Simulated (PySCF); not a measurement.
# B2BrH4NO: NMR shifts and electronic excitations at several levels of theory, part 2 of 2

PySCF 2.14.0. Atoms count from 0. The steps go on from the part before.

### 9 TDDFT and polarisability: HF/def2-SVPD

Job settings and geometry (Å):

```
{"job": {"kind": "uv", "xc": "HF", "basis": "def2-SVPD", "ip": true}, "charge": 0, "multiplicity": 1}
B     -1.781016     0.600893     0.391404
O     -0.428750     0.618329     0.418410
B      0.525050    -0.229398    -0.087617
N      1.780866    -0.287474     0.505206
Br     0.161109    -1.329165    -1.644512
H     -2.374371    -0.339839    -0.085991
H     -2.352895     1.550459     0.875151
H      2.006339     0.275836     1.315258
H      2.522773    -0.883977     0.169487
```

Method: TDDFT HF/def2-SVPD, vertical, gas phase, core orbitals frozen in the response.

Log:

```text
final grid: 79184 points
cycle   1  E = -2753.0817714117  dE = -3.529e-01  |g| = 5.443e-01  |ddm| = 3.886e+00
cycle   2  E = -2753.1504937458  dE = -6.872e-02  |g| = 2.675e-01  |ddm| = 1.140e+00
cycle   3  E = -2753.1646896202  dE = -1.420e-02  |g| = 6.530e-02  |ddm| = 3.679e-01
cycle   4  E = -2753.1659195160  dE = -1.230e-03  |g| = 1.313e-02  |ddm| = 1.332e-01
cycle   5  E = -2753.1659830149  dE = -6.350e-05  |g| = 4.265e-03  |ddm| = 3.118e-02
cycle   6  E = -2753.1659900543  dE = -7.039e-06  |g| = 1.119e-03  |ddm| = 1.065e-02
cycle   7  E = -2753.1659910082  dE = -9.539e-07  |g| = 3.406e-04  |ddm| = 3.919e-03
cycle   8  E = -2753.1659911099  dE = -1.017e-07  |g| = 9.479e-05  |ddm| = 1.279e-03
cycle   9  E = -2753.1659911159  dE = -5.997e-09  |g| = 2.895e-05  |ddm| = 3.539e-04
cycle  10  E = -2753.1659911163  dE = -4.538e-10  |g| = 7.677e-06  |ddm| = 8.426e-05
converged SCF energy = -2753.1659911163

Static polarisability (au): isotropic 56.130, principal 44.346 61.064 62.981

Singlet excitations
state   eV       nm        f      main configurations
  1   6.9002    179.7   0.00020   H-2->L+1 0.53, H-2->L+4 0.10
  2   8.1532    152.1   0.00102   H->L 0.67
  3   8.4534    146.7   0.06238   H-1->L 0.62, H-1->L+3 0.18, H-1->L+13 0.11
  4   8.6889    142.7   0.05430   H->L+3 0.36, H-3->L 0.13
  5   8.8840    139.6   0.00807   H-1->L+1 0.32, H-1->L+8 0.31
  6   8.9849    138.0   0.17691   H->L+1 0.30, H->L+8 0.27
  7   9.1396    135.7   0.02879   H-1->L+8 0.21, H-1->L+3 0.17, H-1->L+6 0.12
  8   9.2119    134.6   0.10208   H->L+6 0.18, H->L+8 0.17, H-3->L 0.09
  9   9.5300    130.1   0.01269   H-1->L+1 0.25, H-1->L+2 0.19, H-1->L+8 0.18
 10   9.6133    129.0   0.06273   H->L+2 0.17, H-2->L 0.09

Triplet excitations (Tamm-Dancoff, eV): 6.0178 7.6023 7.7625 7.9917
Vertical ionisation energy (delta-SCF) = 9.9271 eV
```

Run time: 29 s. Hardware: 1 thread of Arm Neoverse V1, shared host; peak memory 0.75 GiB.

The orbitals next to the gap, with their largest atomic shares:

```
orbital      eV                       atoms
 HOMO−3  -12.72  N3 42 %, Br4 16 %, B2 13 %
 HOMO−2  -12.29   O1 25 %, B0 24 %, H5 14 %
 HOMO−1  -11.34            Br4 86 %, B2 7 %
   HOMO  -11.20   Br4 68 %, N3 18 %, B2 9 %
   LUMO    1.63  B2 50 %, B0 17 %, Br4 16 %
 LUMO+1    2.35  B0 36 %, Br4 18 %, O1 18 %
 LUMO+2    2.44   B0 45 %, Br4 32 %, H6 6 %
```

With each of the 10 states as a Gaussian band of 0.4 eV half-width at 1/e, the curve within the window shown has maxima at 137 nm (ε 14,000) L/(mol cm). Beyond the last state computed it falls off for lack of states. The curve at chosen wavelengths:

```
 nm  ε (L/mol/cm)
125          1904
128          4502
131          7974
134         11752
136         13342
139         12943
142         10155
145          7054
148          4475
151          2480
153          1513
156           610
159           202
162            56
165            14
168             5
170             4
173             5
176             7
179             8
182             8
185             6
187             5
190             3
193             2
196             1
```

Ground-state properties from the same run:

```
           property  computed
  dipole moment (D)      2.28
polarisability (Å³)      8.32
 HOMO–LUMO gap (eV)     12.83
      −ε(HOMO) (eV)     11.20
```

### 10 TDDFT and polarisability: LDA/def2-SVPD

The job, as its differences from that of step 9:

```diff
@@ -1,2 +1,2 @@
-{"job": {"kind": "uv", "xc": "HF", "basis": "def2-SVPD", "ip": true}, "charge": 0, "multiplicity": 1}
+{"job": {"kind": "uv", "xc": "LDA", "basis": "def2-SVPD", "ip": true}, "charge": 0, "multiplicity": 1}
 B     -1.781016     0.600893     0.391404
```

Level: TDDFT LDA/def2-SVPD, vertical, gas phase, core orbitals frozen in the response.

Log:

```text
coarse grid: 37880 points
cycle   1  E = -2750.7624168900  dE = -6.331e-01  |g| = 7.517e-01  |ddm| = 4.818e+00
cycle   2  E = -2750.2843661807  dE =  4.781e-01  |g| = 1.691e+00  |ddm| = 2.566e+00
cycle   3  E = -2750.8594721871  dE = -5.751e-01  |g| = 2.109e-01  |ddm| = 1.924e+00
cycle   4  E = -2750.8683831095  dE = -8.911e-03  |g| = 9.728e-02  |ddm| = 3.440e-01
cycle   5  E = -2750.8701144199  dE = -1.731e-03  |g| = 3.406e-02  |ddm| = 1.176e-01
cycle   6  E = -2750.8703886285  dE = -2.742e-04  |g| = 1.144e-02  |ddm| = 6.154e-02
cycle   7  E = -2750.8704159607  dE = -2.733e-05  |g| = 2.364e-03  |ddm| = 1.861e-02
cycle   8  E = -2750.8704175397  dE = -1.579e-06  |g| = 7.132e-04  |ddm| = 4.552e-03
final grid: 79184 points
cycle   9  E = -2750.8703942252  dE =  2.792e-07  |g| = 1.348e-03  |ddm| = 5.265e-03
cycle  10  E = -2750.8703930390  dE =  1.186e-06  |g| = 2.735e-03  |ddm| = 4.733e-03
cycle  11  E = -2750.8703946334  dE = -1.594e-06  |g| = 2.792e-04  |ddm| = 3.023e-03
cycle  12  E = -2750.8703946535  dE = -2.009e-08  |g| = 5.105e-05  |ddm| = 4.260e-04
cycle  13  E = -2750.8703946540  dE = -4.825e-10  |g| = 3.470e-06  |ddm| = 6.930e-05
converged SCF energy = -2750.8703946540

Static polarisability (au): isotropic 65.760, principal 49.127 72.324 75.828

Singlet excitations
state   eV       nm        f      main configurations
  1   4.8911    253.5   0.01500   H->L 0.95
  2   4.9585    250.0   0.00176   H-1->L 0.99
  3   5.1342    241.5   0.00188   H-2->L 0.96
  4   6.0960    203.4   0.06297   H-3->L 0.93
  5   6.3896    194.0   0.00038   H->L+1 0.95
  6   6.5951    188.0   0.02957   H-1->L+1 0.95
  7   6.6436    186.6   0.00719   H-2->L+1 0.91
  8   6.7734    183.0   0.01658   H-1->L+2 0.93
  9   6.8104    182.1   0.03316   H-2->L+2 0.44, H->L+2 0.41
 10   7.0747    175.3   0.02270   H-4->L 0.93

Triplet excitations (Tamm-Dancoff, eV): 4.5889 4.8748 4.9102 5.6551
Vertical ionisation energy (delta-SCF) = 9.8128 eV
Vertical electron affinity (delta-SCF) = -0.4434 eV
```

It took 86 s on 1 thread of Arm Neoverse V1, shared host; peak memory 0.56 GiB.

In short: HOMO -7.00 eV, LUMO -2.27 eV; lowest singlet 4.89 eV.

### 11 Excited states and response: PBE/def2-SVPD

The job, as its differences from that of step 10:

```diff
@@ -1,2 +1,2 @@
-{"job": {"kind": "uv", "xc": "LDA", "basis": "def2-SVPD", "ip": true}, "charge": 0, "multiplicity": 1}
+{"job": {"kind": "uv", "xc": "PBE", "basis": "def2-SVPD", "ip": true}, "charge": 0, "multiplicity": 1}
 B     -1.781016     0.600893     0.391404
```

Level: TDDFT PBE/def2-SVPD, vertical, gas phase, core orbitals frozen in the response.

Log:

```text
coarse grid: 37880 points
cycle   1  E = -2755.2425339493  dE = -6.215e-01  |g| = 7.501e-01  |ddm| = 4.846e+00
cycle   2  E = -2754.7682306790  dE =  4.743e-01  |g| = 1.676e+00  |ddm| = 2.393e+00
cycle   3  E = -2755.3413542119  dE = -5.731e-01  |g| = 1.981e-01  |ddm| = 1.745e+00
cycle   4  E = -2755.3492062183  dE = -7.852e-03  |g| = 9.739e-02  |ddm| = 3.296e-01
cycle   5  E = -2755.3510225549  dE = -1.816e-03  |g| = 3.091e-02  |ddm| = 1.194e-01
cycle   6  E = -2755.3512610022  dE = -2.384e-04  |g| = 1.058e-02  |ddm| = 5.923e-02
cycle   7  E = -2755.3512840713  dE = -2.307e-05  |g| = 2.207e-03  |ddm| = 1.674e-02
cycle   8  E = -2755.3512854584  dE = -1.387e-06  |g| = 6.437e-04  |ddm| = 4.222e-03
final grid: 79184 points
cycle   9  E = -2755.3512820397  dE =  1.896e-07  |g| = 1.141e-03  |ddm| = 6.776e-03
cycle  10  E = -2755.3512812452  dE =  7.945e-07  |g| = 2.213e-03  |ddm| = 3.932e-03
cycle  11  E = -2755.3512823481  dE = -1.103e-06  |g| = 2.227e-04  |ddm| = 2.472e-03
cycle  12  E = -2755.3512823603  dE = -1.220e-08  |g| = 4.529e-05  |ddm| = 3.356e-04
cycle  13  E = -2755.3512823607  dE = -3.974e-10  |g| = 3.462e-06  |ddm| = 5.901e-05
converged SCF energy = -2755.3512823607

Static polarisability (au): isotropic 65.263, principal 48.716 71.921 75.151

Singlet excitations
state   eV       nm        f      main configurations
  1   5.0142    247.3   0.01686   H->L 0.97
  2   5.0722    244.4   0.00130   H-1->L 0.99
  3   5.3066    233.6   0.00094   H-2->L 0.98
  4   6.1629    201.2   0.06195   H-3->L 0.93
  5   6.3136    196.4   0.00036   H->L+1 0.98
  6   6.4846    191.2   0.03755   H-1->L+1 0.98
  7   6.6098    187.6   0.00978   H-2->L+1 0.98
  8   6.8515    181.0   0.00234   H-1->L+2 0.99
  9   6.9836    177.5   0.04755   H->L+2 0.45, H-2->L+2 0.45
 10   7.1809    172.7   0.02390   H-4->L 0.74, H-2->L+2 0.14

Triplet excitations (Tamm-Dancoff, eV): 4.6886 4.9677 5.0183 5.6666
Vertical ionisation energy (delta-SCF) = 10.1155 eV
Vertical electron affinity (delta-SCF) = -0.5949 eV
```

Run time: 88 s. Hardware: 1 thread of Arm Neoverse V1, shared host; peak memory 0.57 GiB.

Key values: HOMO -6.87 eV, LUMO -1.99 eV; lowest singlet 5.01 eV.

### 12 Side by side: NMR shifts

Shifts (ppm), means over like atoms, with basis size and wall time:

```
             run    H5    H7    B0    B2     O1    N3  Br4  functions   time
     PBE0/6-31G*  5.80  2.91  46.8  27.3  218.8  73.0  -51         96    8 s
   PBE0/def2-SVP  5.62  3.26  48.7  29.4  240.3  80.1   12        108  8.4 s
  PBE0/def2-TZVP  5.77  3.17  49.8  29.9  255.6  86.2   29        196   20 s
    PBE0/cc-pVDZ  5.71  3.20  49.4  29.5  245.4  81.4   28        103  9.2 s
    PBE0/cc-pVTZ  5.63  3.37  49.1  29.0  254.4  87.6   50        219   25 s
PBE0/aug-cc-pVDZ  5.88  3.40  48.3  29.5  237.9  78.1   51        164   17 s
   PBE0/pcSseg-0  6.84  3.11  54.0  30.0  266.9  90.6  -65         69  5.1 s
```

### 13 Comparing the runs: electronic excitations

Excitations and ground-state properties, with basis size and wall time:

```csv
run,lowest singlet (eV),brightest (eV),f,gap (eV),α (Å³),μ (D),functions,time
HF/def2-SVPD,6.90,8.98,0.177,12.83,8.32,2.28,156,29 s
LDA/def2-SVPD,4.89,6.10,0.063,4.73,9.74,2.63,156,86 s
PBE/def2-SVPD,5.01,6.16,0.062,4.88,9.67,2.60,156,88 s
```

### 14 What came out

This closing draws on all 2 parts.

```
                                                            quantity                        value
¹H shifts against TMS (PBE0/6-31G*, means over atoms taken as alike)               5.80, 2.91 ppm
                           ¹¹B shifts against BF3·OEt2 (PBE0/6-31G*)               46.8, 27.3 ppm
                                ¹⁷O shifts against H2O (PBE0/6-31G*)                    218.8 ppm
                                ¹⁵N shifts against NH3 (PBE0/6-31G*)                     73.0 ppm
                               ⁷⁹Br shifts against HBr (PBE0/6-31G*)                      -51 ppm
                                       lowest singlet (HF/def2-SVPD)  6.90 eV (180 nm), f = 0.000
                            brightest single state of those computed  state 6, 8.98 eV, f = 0.177
                                                      lowest triplet                      6.02 eV
                                   vertical ionisation energy (ΔSCF)                      9.93 eV
                                           range of the shift of Br4                -65 to 51 ppm
                                         range of the lowest singlet              4.89 to 6.90 eV
```

Single values in the summary come from the first sound run of each kind (PBE0/6-31G*; HF/def2-SVPD), which need not be the best level. At PBE0/6-31G*: The widest tensor belongs to Br4: span 534 ppm, with a paramagnetic part of -492 ppm. The first singlet state (HOMO−2→LUMO+1 0.53, HOMO−2→LUMO+4 0.10) lies at 6.90 eV and is dark; of the 10 states computed, the strongest absorption comes from state 6 at 8.98 eV. The lowest triplet lies 0.88 eV below the lowest singlet (triplets in Tamm-Dancoff, singlets in full TDDFT). At HF/def2-SVPD, the highest states lie near or above the ionisation energy, where they hang on the basis. The orbital energy would give 11.20 eV for ionisation, ΔSCF gives 9.93 eV. In this run the hole sits in HOMO−1, not in the HOMO; of the holes tried it gave the lowest energy. In ppm, Br4 moves most: its shift spreads over 116 ppm, from -65 (PBE0/pcSseg-0) to 51 (PBE0/aug-cc-pVDZ). Most of that comes from the computed reference, not from the atom's own shielding. The lowest singlet runs from 4.89 eV (LDA/def2-SVPD) to 6.90 eV (HF/def2-SVPD), while the orbital gap spans 4.73 to 12.83 eV: the excitation energy moves far less from run to run than the orbital gap does. The lowest state need not be the same one in every run. The runs solved for a few states only, so the brightest column depends on that window. Spin-orbit coupling is left out, which matters for shieldings and couplings at and beside the heavy atoms.
